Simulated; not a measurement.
BiS:

```
Bi S
1.0
     4.00294    0.00000    0.00000
     0.00000    4.00294    0.00000
     0.00000    0.00000    4.00294
Bi S
1 1
Direct
  0.50000 0.50000 0.50000
  0.00000 0.00000 0.00000
```

The cell was built by a generator and needn't be a form met in nature.

```yaml
Program: an electronic-structure code
Task: relaxation of cell and atoms
Functional: RPBE
Potentials_or_basis: built-in PAW
Cutoff: "420 eV (not typed: the program's choice for these potentials)"
k_mesh: 7 × 7 × 7
Occupations: fermi-dirac, width 0.05 eV
Spin: no spin polarisation
```

At the start: volume 32.07 Å³/atom.

**Question.** Where does the relaxation end?

**Answer.** It ends after 6 steps and the volume is 23.88 Å³/atom (-25.5 %); space group Pm-3m (No. 221, to 0.05 Å).

Step by step:
| step | energy change (eV) | largest force (eV/Å) | volume (Å³) |
| --- | --- | --- | --- |
| 1 | 0.0000 | 0.0000 | 64.14 |
| 2 | -0.4776 | 0.0000 | 55.21 |
| 3 | -0.6589 | 0.0000 | 47.15 |
| 4 | -0.6603 | 0.0000 | 47.94 |
| 5 | -0.6604 | 0.0000 | 47.77 |
| 6 | -0.6588 | 0.0000 | 47.77 |

Final structure:
```xyz
2
Lattice="3.6284 0.0000 0.0000 0.0000 3.6284 0.0000 0.0000 0.0000 3.6284" Properties=species:S:1:pos:R:3 pbc="T T T"
Bi    1.8142    1.8142    1.8142
S     0.0000    0.0000    0.0000
```

Caveat: the volume moved by over 15 %; the plane-wave basis is chosen anew once the cell has moved, so the energies of steps on either side of that aren't comparable; the PAW data sets come from PBE, with cores solved anew for the run's functional, which leaves a small shift of forces and pressure.

The RPBE cell relaxation behind this (2 atoms in its input) took 5.7 s (wall time) on 2 threads of Arm Neoverse V1, with a peak memory of 0.32 GiB. The command was `dft run input.yaml --threads 2 --pin off --max-ram 5632MiB --backend cpu --events-out ev --progress --plain --runs-dir out`. The host was shared, so the time is rough. The program was a development build.
